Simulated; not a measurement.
# CH7AsOSi: single point in a Gaussian basis, by script

Aim: a single point in a Gaussian basis, for CH7AsOSi, run from a script.

Computed with the Python package of the program. Level of theory: Hartree-Fock/6-31G*.

## Step 1: Starting point

Bond lengths: C1–O2 1.386 Å, O2–As3 1.821 Å, As3–Si4 2.246 Å, C1–H5 1.174 Å, C1–H6 1.095 Å, C1–H7 1.108 Å, As3–H8 1.570 Å, Si4–H9 1.547 Å, Si4–H10 1.495 Å, Si4–H11 1.438 Å. Angles (14 of 16 angles, heavy atoms first): C1–O2–As3 104.7°, O2–As3–Si4 94.4°, O2–C1–H5 105.7°, O2–C1–H6 114.3°, O2–C1–H7 114.0°, O2–As3–H8 94.3°, Si4–As3–H8 93.9°, As3–Si4–H9 109.4°, As3–Si4–H10 109.9°, As3–Si4–H11 114.5°, H5–C1–H6 103.4°, H5–C1–H7 106.2°, H6–C1–H7 112.1°, H9–Si4–H10 105.4°.

The script holds or builds the structure itself.

## Step 2: Script

The input, energy_ch7asosi.py:

```python
# -*- coding: utf-8 -*-
import dft
import numpy as np

geometry_ang = [
    ("C", [0.225, 2.0897, -0.0946]),
    ("O", [-0.4031, 0.8547, -0.082]),
    ("As", [0.9281, -0.3381, 0.2664]),
    ("Si", [-0.4466, -2.1127, 0.3501]),
    ("H", [-0.6154, 2.872, -0.3383]),
    ("H", [0.9401, 2.2237, -0.9127]),
    ("H", [0.6507, 2.388, 0.8841]),
    ("H", [1.2907, -0.556, -1.2452]),
    ("H", [-1.3029, -2.0382, 1.6366]),
    ("H", [-1.4223, -2.0541, -0.7807]),
    ("H", [0.2212, -3.386, 0.3369]),
]
ch7asosi = dft.Crystal.molecule()
for symbol, xyz in geometry_ang:
    ch7asosi = ch7asosi.atom(symbol, xyz)

job = (
    ch7asosi.calculation()
    .basis(gaussian="6-31G*")
    .functional("hf")
    .forces()
)
trace = []
res = job.session().plan().execute(on_event=trace.append)
data = res.report
for event in trace:
    if event["event"] == "mean_field_evaluation" and event["data"]["evaluation"] <= 25:
        print("pass {evaluation:3d}  E = {energy_ev:.6f} eV  gradient {gradient_ev:.1e}".format(**event["data"]))

for key in ("converged", "free_energy_ev", "reference_energy_ev", "n_frozen", "n_occupied", "n_virtual"):
    print(f"{key:22s} {data[key]}")

symbols = [site.symbol for site in ch7asosi.cartesian_sites]
print("forces (eV/A)")
for symbol, f in zip(symbols, data["forces_ev_ang"]):
    print(f"  {symbol:2s} {f[0]:9.4f} {f[1]:9.4f} {f[2]:9.4f}")

charges = data["charge_distribution"]
print("dipole moment", round(4.803205 * float(np.linalg.norm(charges["dipole_moment_e_ang"])), 3), "D")
print("Mulliken:", [(s, round(q, 3)) for s, q in zip(symbols, charges["mulliken_charges_e"])])
```

## Step 3: Launch

Command:

```console
$ python energy_ch7asosi.py
```

What it wrote:

```text
pass   1  E = -71824.298352 eV  gradient 2.9e+01
pass   2  E = -71824.342197 eV  gradient 2.9e+01
pass   3  E = -71825.992891 eV  gradient 1.8e+01
pass   4  E = -71826.589749 eV  gradient 3.8e+00
pass   5  E = -71826.639965 eV  gradient 5.6e-01
pass   6  E = -71826.639271 eV  gradient 5.6e-01
pass   7  E = -71826.639438 eV  gradient 5.6e-01
pass   8  E = -71826.641323 eV  gradient 1.8e-01
pass   9  E = -71826.641564 eV  gradient 2.5e-04
pass  10  E = -71826.641564 eV  gradient 1.3e-03
pass  11  E = -71826.641564 eV  gradient 1.3e-05
pass  12  E = -71826.641564 eV  gradient 1.4e-05
converged              True
free_energy_ev         -71826.64156439783
reference_energy_ev    -71826.64156439783
n_frozen               0
n_occupied             [34, 34]
n_virtual              [64, 64]
forces (eV/A)
  C    -2.7132    3.6236   -0.5702
  O     1.3165   -0.6822    0.4959
  As    1.0680    0.8903   -1.1630
  Si   -3.2226   -0.8305    0.7429
  H     1.7476   -1.4740    0.6399
  H     0.1195   -0.3732    0.4450
  H    -0.0793   -0.4030   -0.7943
  H     0.0004   -0.0093    0.9116
  H     0.8152   -0.0321   -0.9053
  H     0.3388   -0.0751    0.2185
  H     0.6091   -0.6345   -0.0209
dipole moment 1.529 D
Mulliken: [('C', -0.176), ('O', -0.694), ('As', 0.345), ('Si', 0.474), ('H', 0.151), ('H', 0.155), ('H', 0.16), ('H', -0.041), ('H', -0.135), ('H', -0.117), ('H', -0.124)]
```

Wall time 3.6 s (1 thread of Arm Neoverse V1, shared host); peak memory 0.26 GiB.

Lines on the test bed's own set-up are left out of the output.

A comment line of the script is reworded here; the code is as run.

## Step 4: Size and end state of the run

From the engine's report, whether the script printed it or not:

```csv
item,value
SCF cycles in all,12
orbitals,98
total energy (eV),-71826.64156
```

## Step 5: Results

| quantity | value |
| --- | --- |
| total energy | -71826.6416 eV |
| largest force | 4.563 eV/Å |
| dipole moment | 1.53 D |

What this shows: Forces reach 4.56 eV/Å, so the atoms aren't at rest. Caveats:
- The geometry is a force-field or estimated start, not a minimum of this method, and the basis set is short of its limit.
- Early passes use coarser integrals and grids, so their energies can't be compared with the last.
